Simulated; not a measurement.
# YbPd: a line through a two-coordinate scan

How does the energy of YbPd (Pm-3m, No. 221; 2 atoms in the cell) vary with amplitude of mode 5 (116 cm⁻¹), at amplitude of mode 4 (116 cm⁻¹) = −0.266 Å?

Method: DFT PBEsol, scalar-relativistic, plane waves, PAW.

**1. The structure to begin with**

The structure is cubic, space group Pm-3m (No. 221). The conventional cell has a = 3.428 Å, b = 3.428 Å, c = 3.428 Å, α = 90.00°, β = 90.00°, γ = 90.00°. Yb (site symmetry m-3m) has 8 Pd at 2.97 Å as nearest neighbours. Pd (site symmetry m-3m) has 8 Yb at 2.97 Å as nearest neighbours.

As a file:

```
Yb Pd
1.0
     3.42806    0.00000    0.00000
     0.00000    3.42806    0.00000
     0.00000    0.00000    3.42806
Yb Pd
1 1
Direct
  0.00000 0.00000 0.00000
  0.50000 0.50000 0.50000
```

It is the result of an earlier relaxation at this level (volume 20.14 Å³/atom; gap on the mesh: none (metal)).

**2. Plan of the line**

The energy is mapped over two normal modes frozen in (zone-centre modes of the cell shown).

First coordinate, amplitude of mode 4 (116 cm⁻¹), largest displacement: 11 values from −0.266 Å. Second coordinate, amplitude of mode 5 (116 cm⁻¹), largest displacement: 11 values from −0.266 Å.

Nothing else is relaxed (the cell and all other modes fixed). Energies count from the relaxed high-symmetry cell. Points are written as (first, second).

The modes come from a phonon run on the reference cell, made beforehand.

Displacement patterns for an amplitude of 1 (Å):

```csv
atom,x1,y1,z1,x2,y2,z2
Yb1,-0.615,0.000,0.000,0.000,-0.615,0.000
Pd2,1.000,0.000,0.000,0.000,1.000,0.000
```

**3. The run at (−0.266 Å, −0.266 Å)**

input.yaml reads:

```yaml
crystal:
  lattice:
    - [3.4280561125, 0.0, 0.0]
    - [0.0, 3.4280561125, 0.0]
    - [0.0, 0.0, 3.4280561125]
  atoms:
    - { symbol: Yb, position: [0.0477184821, 0.0477184821, 0.0] }
    - { symbol: Pd, position: [0.4224050041, 0.4224050041, 0.5] }
basis:
  ecutwfc: 420
kpoints:
  mp_grid: { grid: [14, 14, 14] }
hamiltonian:
  xc: pbesol
scf:
  occupations: { method: gaussian, width: 0.15 }
output:
  forces: true
  stress: true
  eigenvalues: true
```

Started as:

```console
$ dft run input.yaml --threads 2 --pin off --max-ram 5120MiB --backend cpu --events-out ev --progress --plain --runs-dir out
```

Further runs follow: the other points of the line.

Before running it: what results should come out? Wanted: for each run, amplitude of mode 5; energy; slope; pressure; largest force on an atom.

The runs gave:

| amplitude of mode 5 (116 cm⁻¹), largest displacement (Å) | step | energy (eV) | slope (eV per Å) | pressure (GPa) | largest force on an atom (eV/Å) |
| --- | --- | --- | --- | --- | --- |
| −0.266 | 3 | 0.741 | −3.3 | 9.34 | 2.88 |
| −0.213 | 4 | 0.583 | −2.6 | 7.52 | 2.44 |
| −0.160 | 5 | 0.461 | −2.0 | 6.06 | 2.04 |
| −0.106 | 6 | 0.374 | −1.3 | 4.99 | 1.72 |
| −0.053 | 7 | 0.323 | −0.6 | 4.35 | 1.50 |
| 0.000 | – | 0.305 | 0.0 | 4.13 | 1.43 |
| 0.053 | – | 0.323 | 0.6 | 4.35 | 1.50 |
| 0.106 | – | 0.374 | 1.3 | 4.99 | 1.72 |
| 0.160 | – | 0.461 | 2.0 | 6.06 | 2.04 |
| 0.213 | – | 0.583 | 2.6 | 7.52 | 2.44 |
| 0.266 | – | 0.741 | 3.3 | 9.34 | 2.88 |

Energies count from the relaxed high-symmetry cell. Rows without a step come from runs not printed here or follow by symmetry. Slopes come from the forces and the stress, not from differences of energies.

What this shows: The lowest point of the line is at 0.000 Å, 0.305 eV from the zero. A fit to energies and slopes at the lowest point and its two neighbours puts the minimum at 0.0000 Å, with a curvature of about 12 eV per Å². The highest point, at −0.266 Å, lies 0.436 eV above the lowest. This is one cut through a surface in two coordinates; the map's lowest point lies off it. These runs have no spin-orbit coupling; with Yb it would split and shift bands.

Cost: 7 timed runs behind this (inputs of 2 atoms) needed 15 s to 14 min of wall time each (median 48 s), on 2 threads of Arm Neoverse V1. For example: PBEsol cell relaxation, 15 s; PBEsol single point (5 runs), 26 to 52 s each. The times give a sense of scale, and aren't a controlled comparison. The hosts were shared, so the times are rough. The program was a development build.
